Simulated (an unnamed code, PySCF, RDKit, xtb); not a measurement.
**WH2O4: ranking a sample of isomers**

Which of a sample of isomers of WH2O4 is the most stable in the gas at 298.15 K, and what are its properties? The sample is small against all isomers, and the most stable one of this formula need not be in it. One structure proposed beforehand is put among the starts (marked given), to see whether the search confirms or beats it.

The funnel: GFN2-xTB relaxations, single points with a density functional, relaxations at PBE0-D4/def2-SVP, harmonic vibrations, and a last energy at a higher level. All values are calculated.

1 further run of the same task is left out (set aside as unsound or not needed).

### 1 Candidates

Isomers were drawn by moving bonds and hydrogen atoms under normal valences; this is a sample, not all of them. O–O, O–halogen and N–halogen bonds and N–N–N chains are not drawn. That gives 1 candidate.

```csv
label,SMILES,spin
c376,[O]=[W](=[O])([OH])[OH],singlet
```

Candidates are built by distance geometry, with a force field where one applies, in up to four conformers (letters a to d). 6 more come from a given structure, shaken or with two atoms exchanged.

### 2 First filter: tight binding

All 10 starts are relaxed the same way. One of them, c985 (given structure with two atoms exchanged), in full:

Input file start.xyz:

```xyz
7
c985
O     -0.090170     0.319530     0.270320
O      0.677540     0.603780     1.754420
O     -0.886610    -1.367370     0.295490
O      1.177580     0.381940    -1.098280
W     -1.280840     1.491220    -0.016570
H     -1.479270    -2.106820     0.486010
H      1.881770     0.677710    -1.691390
```

Run with:

```sh
$ xtb start.xyz --gfn 2 --opt --uhf 2
```

Log, cut to the lines that bear on the results:

```text
* xtb version 6.7.1
[...]
          :  # basis functions                  28          :
[...]
          :  # electrons                        32          :
[...]
          :  Hamiltonian                  GFN2-xTB          :
[...]
          :  net charge                          0          :
          :  unpaired electrons                  2          :
[...]
   *** convergence criteria satisfied after 112 iterations ***
[...]
   *** GEOMETRY OPTIMIZATION CONVERGED AFTER 47 ITERATIONS ***
[...]
   *** convergence criteria satisfied after 4 iterations ***
[...]
         ::                     SUMMARY                     ::
         :::::::::::::::::::::::::::::::::::::::::::::::::::::
         :: total energy             -19.661026611279 Eh    ::
         :: gradient norm              0.000576723223 Eh/a0 ::
         :: HOMO-LUMO gap              2.892486929854 eV    ::
         ::.................................................::
         :: SCC energy               -19.732006164887 Eh    ::
         :: -> isotropic ES            0.006569492022 Eh    ::
         :: -> anisotropic ES          0.001716218402 Eh    ::
         :: -> anisotropic XC         -0.001140191566 Eh    ::
         :: -> dispersion             -0.003953247924 Eh    ::
         :: repulsion energy           0.070979553608 Eh    ::
         :: add. restraining           0.000000000000 Eh    ::
         :: total charge               0.000000000000 e     ::
         :::::::::::::::::::::::::::::::::::::::::::::::::::::
[...]
        17        1.0000           -0.3585920              -9.7578 (HOMO)
        18                         -0.2522950              -6.8653 (LUMO)
[...]
     #   Z          covCN         q      C6AA      α(0)
     1   8 O        0.830    -0.411    21.920     6.276
     2   8 O        0.830    -0.411    21.920     6.276
     3   8 O        1.632    -0.497    22.840     6.451
     4   8 O        1.632    -0.497    22.839     6.451
     5  74 W        3.314     1.134   384.077    43.224
     6   1 H        0.805     0.341     0.609     1.226
     7   1 H        0.805     0.341     0.609     1.226
[...]
     #   Z sym  total        # sym  WBO       # sym  WBO       # sym  WBO
 ---------------------------------------------------------------------------
     1   8 O    2.178 --     5 W    1.609     2 O    0.413
     2   8 O    2.178 --     5 W    1.609     1 O    0.413
     3   8 O    2.249 --     5 W    1.194     6 H    0.837
     4   8 O    2.249 --     5 W    1.194     7 H    0.837
     5  74 W    5.683 --     2 O    1.609     1 O    1.609     4 O    1.194
                             3 O    1.194
     6   1 H    0.884 --     3 O    0.837
     7   1 H    0.884 --     4 O    0.837
 ---------------------------------------------------------------------------
[...]
molecular dipole:
                 x           y           z       tot (Debye)
 q only:       -0.411      -0.860      -1.476
   full:       -0.556      -1.160      -1.994       6.032
molecular quadrupole (traceless):
[...]
          | TOTAL ENERGY              -19.661026611279 Eh   |
          | GRADIENT NORM               0.000576723223 Eh/α |
          | HOMO-LUMO GAP               2.892486929854 eV   |
           -------------------------------------------------
[...]
```

### 3 What the search left

10 of the 10 relaxations converged; 7 ended on a minimum already found. 3 distinct structures remain:

```csv
label,start,SMILES after,spin,energy (kcal/mol)
c376d,drawn,[O]=[W](=[O])([OH])[OH],singlet,0.0
c931,altered,[O][WH]([O])([O])[OH] ‡,triplet,65.3
c985,altered,[O]=[W](=[O])([OH])[OH],triplet,79.2
```

‡ marks the bonded skeleton alone, with all bonds drawn single: no Lewis structure was assigned that passes a check against the bond lengths.

GFN2-xTB has no spin polarisation, so it can't rank spin states and is rough for open shells.

### 4 Second filter: single points

A choice of the minima (the low ones first, few conformers of a pattern, up to a cap) and the lowest that fell apart get a single point at r2SCAN-D4/def2-SVP on the tight-binding geometry. The first, c376d:

Input file input.yaml:

```yaml
crystal:
  periodic: [false, false, false]
  atoms:
    - symbol: O
      position_ang: [2.512670, 2.454104, 0.502496]
    - symbol: O
      position_ang: [2.626969, -0.328837, 0.538780]
    - symbol: O
      position_ang: [3.229021, 1.059560, -1.943762]
    - symbol: O
      position_ang: [0.404098, 0.954763, -0.821236]
    - symbol: W
      position_ang: [2.214083, 1.036344, -0.377060]
    - symbol: H
      position_ang: [3.969091, 1.085637, -2.565073]
    - symbol: H
      position_ang: [-0.560791, 0.917116, -0.768934]
basis:
  gaussian:
    orbitals: def2-SVP
total_charge: 0
hamiltonian:
  xc: r2scan
  dispersion: d4
scf:
  lower_state_search: off
output:
  orbitals: {seedname: orbitals}
```

Run with:

```sh
$ dft run input.yaml --threads 2 --pin off --max-ram 5220MiB --events-out events.jsonl --progress --plain --runs-dir runs
```

Log, cut to the lines that bear on the results:

```text
Warning: RAYON_NUM_THREADS=2 ignored (pool sized by the plan → 2); use --threads N
Functional definition: r2SCAN
  name "r2SCAN"
[...]
995 factors; their error is unknown
[...]
mean field -10042.16200881 eV, -369.0426470020 hartree, gradient 1.4e-6 eV, S^2 0.000000; 0 other end points of the search recorded, 0 dependent functions left out
reference -10042.16203237 eV, -369.0426478676 hartree; 24, 24 occupied and 74, 74 virtual orbitals, 995 factors
Total energy: -10042.19714899 eV, -369.0439383797 hartree
Checks for a lower state left out: stability, starts, cluster_reference, orbital_swaps, neighbouring_geometries, increment
```

It took 1.9 s on 2 threads of Intel Xeon Platinum 8259CL at 2.50GHz (Skylake/Cascade Lake), shared host.

Relative energies in kcal/mol, each column from its lowest structure that stays in one piece:

```csv
label,SMILES,spin,GFN2-xTB,r2SCAN-D4/def2-SVP
c376d,[O]=[W](=[O])([OH])[OH],singlet,0.0,0.0
c985,[O]=[W](=[O])([OH])[OH],triplet,79.2,101.3
c931,[O][WH]([O])([O])[OH] ‡,triplet,65.3,141.0
```

‡ marks the bonded skeleton alone, with all bonds drawn single: no Lewis structure was assigned that passes a check against the bond lengths.

### 5 Refinement at PBE0-D4/def2-SVP

3 candidates are relaxed at PBE0-D4/def2-SVP (chosen among the lowest in one piece, with other spins of them). The first, c376d:

Input file input.yaml:

```yaml
crystal:
  periodic: [false, false, false]
  atoms:
    - {symbol: O, position_ang: [2.512670, 2.454104, 0.502496]}
    - {symbol: O, position_ang: [2.626969, -0.328837, 0.538780]}
    - {symbol: O, position_ang: [3.229021, 1.059560, -1.943762]}
    - {symbol: O, position_ang: [0.404098, 0.954763, -0.821236]}
    - {symbol: W, position_ang: [2.214083, 1.036344, -0.377060]}
    - {symbol: H, position_ang: [3.969091, 1.085637, -2.565073]}
    - {symbol: H, position_ang: [-0.560791, 0.917116, -0.768934]}
basis:
  gaussian:
    orbitals: def2-SVP
hamiltonian:
  xc: pbe0
  dispersion: d4
scf:
  lower_state_search: "off"
relax:
  f_tol: 0.003
```

Run with:

```sh
$ dft run input.yaml --threads 2 --pin off --max-ram 5220MiB --events-out events.jsonl --progress --plain --runs-dir runs
```

Log, cut to the lines that bear on the results:

```text
Warning: RAYON_NUM_THREADS=2 ignored (pool sized by the plan → 2); use --threads N
[...]
Functional definition: PBE0
  name "PBE0"
[...]
1014 factors; integrals over basis functions are off by at most 2.1e-4 eV
[...]
mean field -10035.69337978 eV, -368.8049292698 hartree, gradient 2.5e-6 eV, S^2 0.000000; 0 other end points of the search recorded, 0 dependent functions left out
[...]
reference -10035.69342934 eV, -368.8049310908 hartree; 24, 24 occupied and 74, 74 virtual orbitals, 1014 factors
relax step   1: F+E_penalty+E_count = -10035.82219318 eV  Δ(F+E_penalty+E_count) = +0.000e0 eV  max|allowed force component| = 1.928e0 eV/Å  Δτ_max = 0.0000 Å  (17 SCF iters, accepted)
[...]
relax step   3: F+E_penalty+E_count = -10035.89598045 eV  Δ(F+E_penalty+E_count) = -1.068e-2 eV  max|allowed force component| = 3.887e-1 eV/Å  Δτ_max = 0.0184 Å  (21 SCF iters, accepted)
[...]
relax step   9: F+E_penalty+E_count = -10035.98898762 eV  Δ(F+E_penalty+E_count) = -7.159e-5 eV  max|allowed force component| = 1.907e-3 eV/Å  Δτ_max = 0.0017 Å  (22 SCF iters, accepted)
Total energy: -10035.98903796 eV, -368.8157945074 hartree
Atom 0 at     2.477343     2.414233     0.413709 Å, force     0.000069     0.001651    -0.000020 eV/Å
Atom 1 at     2.591082    -0.293566     0.448208 Å, force     0.000245    -0.001651     0.000035 eV/Å
Atom 2 at     3.191645     1.055695    -2.093363 Å, force     0.001361     0.000089    -0.001313 eV/Å
Atom 3 at     0.328617     0.949898    -0.957389 Å, force    -0.001468    -0.000002    -0.000542 eV/Å
Atom 4 at     2.154399     1.032160    -0.528940 Å, force    -0.001311    -0.000044    -0.000567 eV/Å
Atom 5 at     4.135500     1.095416    -2.274604 Å, force    -0.000803    -0.000077     0.001533 eV/Å
Atom 6 at    -0.483446     0.924851    -0.442409 Å, force     0.001907     0.000034     0.000873 eV/Å
Dipole moment:    -0.170518    -0.010636    -0.430582 e Å
Checks for a lower state left out: stability, starts, cluster_reference, orbital_swaps, neighbouring_geometries, increment
```

It took 24 s on 2 threads of Intel Xeon Platinum 8259CL at 2.50GHz (Skylake/Cascade Lake), shared host.

Energy change by step (eV): 0.0000, -0.0631, -0.0738, -0.1050, -0.1540, -0.1649, -0.1667, -0.1665, -0.1668.

After the run. Bond lengths: O1–W5 1.704 Å, O2–W5 1.704 Å, O3–W5 1.877 Å, O4–W5 1.877 Å, O3–H6 0.962 Å, O4–H7 0.962 Å. Angles: O1–W5–O2 105.4°, O1–W5–O3 110.3°, O1–W5–O4 110.3°, O2–W5–O3 110.2°, O2–W5–O4 110.2°, O3–W5–O4 110.4°, W5–O3–H6 134.4°, W5–O4–H7 134.4°.

### 6 The relaxed candidates

```csv
label,spin,r2SCAN-D4/def2-SVP (kcal/mol),"PBE0-D4/def2-SVP, relaxed (kcal/mol)",time,note
c376d,singlet,0.0,0.0,24 s,
c985,triplet,101.3,81.4,76 s,
c931,triplet,141.0,120.0,5 min,fell apart ([H].[O][W]([O])([O])[OH] ‡)
```

‡ marks the bonded skeleton alone, with all bonds drawn single: no Lewis structure was assigned that passes a check against the bond lengths.

c376d: Bond lengths: O1–W5 1.704 Å, O2–W5 1.704 Å, O3–W5 1.877 Å, O4–W5 1.877 Å, O3–H6 0.962 Å, O4–H7 0.962 Å. Angles: O1–W5–O2 105.4°, O1–W5–O3 110.3°, O1–W5–O4 110.3°, O2–W5–O3 110.2°, O2–W5–O4 110.2°, O3–W5–O4 110.4°, W5–O3–H6 134.4°, W5–O4–H7 134.4°.

c985: Bond lengths: O1–W5 1.791 Å, O2–W5 1.791 Å, O3–W5 1.885 Å, O4–W5 1.885 Å, O3–H6 0.962 Å, O4–H7 0.962 Å. Angles: O1–W5–O2 85.2°, O1–W5–O3 134.4°, O1–W5–O4 102.6°, O2–W5–O3 102.6°, O2–W5–O4 134.5°, O3–W5–O4 102.9°, W5–O3–H6 133.0°, W5–O4–H7 133.0°.

c931: Bond lengths: O1–W5 1.881 Å, O2–W5 1.707 Å, O3–W5 1.877 Å, O4–W5 1.716 Å, O3–H6 0.963 Å. Angles: O1–W5–O2 107.8°, O1–W5–O3 113.4°, O1–W5–O4 104.0°, O2–W5–O3 111.4°, O2–W5–O4 109.4°, O3–W5–O4 110.5°, W5–O3–H6 132.9°.

### 7 Harmonic analysis of the finalists

The lowest few in one piece go on as finalists (c931 drops out). Harmonic vibrations at PBE0-D4/def2-SVP test each finalist and give the zero-point energy and the thermal terms. The first, c376d:

Input file input.yaml:

```yaml
crystal:
  periodic: [false, false, false]
  atoms:
    - {symbol: O, position_ang: [2.477343, 2.414233, 0.413709]}
    - {symbol: O, position_ang: [2.591082, -0.293566, 0.448208]}
    - {symbol: O, position_ang: [3.191645, 1.055695, -2.093363]}
    - {symbol: O, position_ang: [0.328617, 0.949898, -0.957389]}
    - {symbol: W, position_ang: [2.154399, 1.032160, -0.528940]}
    - {symbol: H, position_ang: [4.135500, 1.095416, -2.274604]}
    - {symbol: H, position_ang: [-0.483446, 0.924851, -0.442409]}
basis:
  gaussian: {orbitals: def2-SVP}
hamiltonian: {xc: {name: PBE0}, dispersion: d4}
scf: {lower_state_search: off}
phonons: {}
```

Run with:

```sh
$ dft run input.yaml --threads 2 --pin off --max-ram 5220MiB --events-out events.jsonl --progress --plain --runs-dir runs
```

Log, cut to the lines that bear on the results:

```text
Warning: RAYON_NUM_THREADS=2 ignored (pool sized by the plan → 2); use --threads N
Functional definition: PBE0
  name "PBE0"
[...]
1016 factors; integrals over basis functions are off by at most 2.0e-4 eV
[...]
mean field -10035.86026005 eV, -368.8110620066 hartree, gradient 2.3e-6 eV, S^2 0.000000; 0 other end points of the search recorded, 0 dependent functions left out
[...]
reference -10035.86031039 eV, -368.8110638565 hartree; 24, 24 occupied and 74, 74 virtual orbitals, 1016 factors
[...]
1016 factors; integrals over basis functions are off by at most 2.0e-4 eV
mean field -10035.86025260 eV, -368.8110617325 hartree, gradient 3.0e-6 eV, S^2 0.000000; 0 other end points of the search recorded, 0 dependent functions left out
[...]
reference -10035.86030293 eV, -368.8110635823 hartree; 24, 24 occupied and 74, 74 virtual orbitals, 1016 factors
[...]
1016 factors; integrals over basis functions are off by at most 2.0e-4 eV
[...]
WARN: phonons: modes at or below zero, which the zero-point energy, F, S and C_V leave out: 1, the lowest at -135.43 cm⁻¹. A minimum has none, and a first-order saddle one
[...]
Total energy: -10035.98903873 eV, -368.8157945355 hartree
Atom 0 at     2.477343     2.414233     0.413709 Å, force     0.000075     0.001657    -0.000025 eV/Å
Atom 1 at     2.591082    -0.293566     0.448208 Å, force     0.000241    -0.001625     0.000020 eV/Å
Atom 2 at     3.191645     1.055695    -2.093363 Å, force     0.001377     0.000101    -0.001327 eV/Å
Atom 3 at     0.328617     0.949898    -0.957389 Å, force    -0.001455     0.000000    -0.000542 eV/Å
Atom 4 at     2.154399     1.032160    -0.528940 Å, force    -0.001344    -0.000091    -0.000533 eV/Å
Atom 5 at     4.135500     1.095416    -2.274604 Å, force    -0.000806    -0.000078     0.001533 eV/Å
Atom 6 at    -0.483446     0.924851    -0.442409 Å, force     0.001913     0.000036     0.000873 eV/Å
Dipole moment:    -0.170517    -0.010637    -0.430583 e Å
Vibrations: -135.43 83.98 201.02 225.13 240.20 263.04 366.60 503.89 517.51 750.60 772.62 1014.42 1054.00 3938.66 3943.41 cm⁻¹, zero-point energy 0.860146 eV
Checks for a lower state left out: stability, starts, cluster_reference, orbital_swaps, neighbouring_geometries, increment
```

Wall time 96 s (2 threads of Intel Xeon Platinum 8259CL at 2.50GHz (Skylake/Cascade Lake), shared host).

### 8 c376d is a saddle point: moving off it

The lowest mode of c376d is imaginary, 135i cm⁻¹. The structure is pushed 0.25 Å along it and relaxed again.

Input file input.yaml:

```yaml
crystal:
  periodic: [false, false, false]
  atoms:
    - {symbol: O, position_ang: [2.473979, 2.406818, 0.423291]}
    - {symbol: O, position_ang: [2.596306, -0.283482, 0.442578]}
    - {symbol: O, position_ang: [3.181542, 1.074265, -2.093947]}
    - {symbol: O, position_ang: [0.329707, 0.937156, -0.959809]}
    - {symbol: W, position_ang: [2.152500, 1.029546, -0.524697]}
    - {symbol: H, position_ang: [4.147013, 0.842139, -2.274870]}
    - {symbol: H, position_ang: [-0.495361, 1.175433, -0.445957]}
basis:
  gaussian: {orbitals: def2-SVP}
total_charge: 0
hamiltonian: {xc: pbe0, dispersion: d4}
scf: {lower_state_search: off}
relax: {f_tol: 0.003}
```

Run with:

```sh
$ dft run input.yaml --threads 2 --pin off --max-ram 5220MiB --events-out events.jsonl --progress --plain --runs-dir runs
```

Log, cut to the lines that bear on the results:

```text
Warning: RAYON_NUM_THREADS=2 ignored (pool sized by the plan → 2); use --threads N
[...]
Functional definition: PBE0
  name "PBE0"
[...]
1016 factors; integrals over basis functions are off by at most 2.2e-4 eV
[...]
mean field -10035.76649992 eV, -368.8076163854 hartree, gradient 4.0e-6 eV, S^2 0.000000; 0 other end points of the search recorded, 0 dependent functions left out
[...]
reference -10035.76655004 eV, -368.8076182272 hartree; 24, 24 occupied and 74, 74 virtual orbitals, 1016 factors
relax step   1: F+E_penalty+E_count = -10035.89512033 eV  Δ(F+E_penalty+E_count) = +0.000e0 eV  max|allowed force component| = 2.146e0 eV/Å  Δτ_max = 0.0000 Å  (17 SCF iters, accepted)
[...]
relax step   5: F+E_penalty+E_count = -10035.98995779 eV  Δ(F+E_penalty+E_count) = +4.059e-3 eV  max|allowed force component| = 6.466e-1 eV/Å  Δτ_max = 0.0830 Å  (22 SCF iters, rejected (line search))
[...]
relax step  16: F+E_penalty+E_count = -10036.00498705 eV  Δ(F+E_penalty+E_count) = -2.104e-6 eV  max|allowed force component| = 1.789e-3 eV/Å  Δτ_max = 0.0006 Å  (15 SCF iters, accepted)
Total energy: -10036.00503763 eV, -368.8163824845 hartree
Atom 0 at     2.365159     2.421434     0.497683 Å, force     0.000162     0.000200     0.000163 eV/Å
Atom 1 at     2.727315    -0.301718     0.428777 Å, force    -0.000611    -0.000467     0.000560 eV/Å
Atom 2 at     3.216106     1.223484    -2.029224 Å, force    -0.001789     0.001382     0.001174 eV/Å
Atom 3 at     0.354876     0.791124    -0.883668 Å, force     0.001107    -0.001093     0.000150 eV/Å
Atom 4 at     2.174930     1.034188    -0.473600 Å, force     0.001065     0.000355    -0.001784 eV/Å
Atom 5 at     3.953880     0.689622    -2.341834 Å, force     0.001463    -0.001068    -0.000584 eV/Å
Atom 6 at    -0.406581     1.323740    -0.631545 Å, force    -0.001398     0.000691     0.000321 eV/Å
Dipole moment:    -0.221318    -0.015175    -0.558589 e Å
Checks for a lower state left out: stability, starts, cluster_reference, orbital_swaps, neighbouring_geometries, increment
```

Run time: 43 s. Hardware: 2 threads of Intel Xeon Platinum 8259CL at 2.50GHz (Skylake/Cascade Lake), shared host.

The energy changes by -0.37 kcal/mol.

### 9 Zero-point energy and free-energy terms

At 298.15 K and 1 atm, ideal gas, rigid rotor and harmonic oscillator:

```csv
label,SMILES,spin,point group,lowest mode (cm⁻¹),zero-point (kcal/mol),G − E (kcal/mol)
c376d,[O]=[W](=[O])([OH])[OH],singlet,C2,167,20.3,0.3
c985,[O]=[W](=[O])([OH])[OH],triplet,C2,116,19.1,-1.9
```

Chiral structures get −RT ln 2 for their mirror image.

### 10 Last filter: a higher level

Single points at CCSD(T)/def2-SVP on the refined geometries decide the order.

c376d, CCSD(T)/def2-SVP:

Input file input.yaml:

```yaml
crystal:
  periodic: [false, false, false]
  atoms:
    - {symbol: O, position_ang: [2.365159, 2.421434, 0.497683]}
    - {symbol: O, position_ang: [2.727315, -0.301718, 0.428777]}
    - {symbol: O, position_ang: [3.216106, 1.223484, -2.029224]}
    - {symbol: O, position_ang: [0.354876, 0.791124, -0.883668]}
    - {symbol: W, position_ang: [2.174930, 1.034188, -0.473600]}
    - {symbol: H, position_ang: [3.953880, 0.689622, -2.341834]}
    - {symbol: H, position_ang: [-0.406581, 1.323740, -0.631545]}
basis:
  gaussian:
    orbitals: def2-SVP
magnetization:
  spin_polarized: false
  initial_magnetization: 0
correlation:
  method: ccsd_t
  frozen_orbitals: {H: 0, O: 1, W: 0}
```

Run with:

```sh
$ dft run input.yaml --threads 2 --pin off --max-ram 5220MiB --events-out events.jsonl --progress --plain --runs-dir runs
```

Log, cut to the lines that bear on the results:

```text
Warning: RAYON_NUM_THREADS=2 ignored (pool sized by the plan → 2); use --threads N
Functional definition: HF
  name "HF"
[...]
931 factors; integrals over basis functions are off by at most 7.2e-4 eV
[...]
mean field -9983.30937856 eV, -366.8798527320 hartree, gradient 3.1e-6 eV, S^2 0.000000; 0 other end points of the search recorded, 0 dependent functions left out
4 core orbitals not correlated: weight in the atoms' cores, before any rotation towards them, 1.000 or more for the frozen orbitals, at most 0.000 for the correlated occupied ones
reference -9983.30937856 eV, -366.8798527320 hartree; 20, 20 occupied and 74, 74 virtual orbitals, 931 factors
second order -31.23772985 eV of doubles, -0.00000000 eV of singles
cycle   1  -27.66557629 eV  change     3.6e0 eV  update   2.9e-1
[...]
cycle  11  -29.63875781 eV  change    3.6e-5 eV  update   1.4e-5
perturbative correction -1.35969562 eV, -0.0499678925 hartree
Total energy: -10014.30783199 eV, -368.0190248840 hartree
```

It took 15 s on 2 threads of Intel Xeon Platinum 8259CL at 2.50GHz (Skylake/Cascade Lake), shared host.

[end of part 1 of 2]
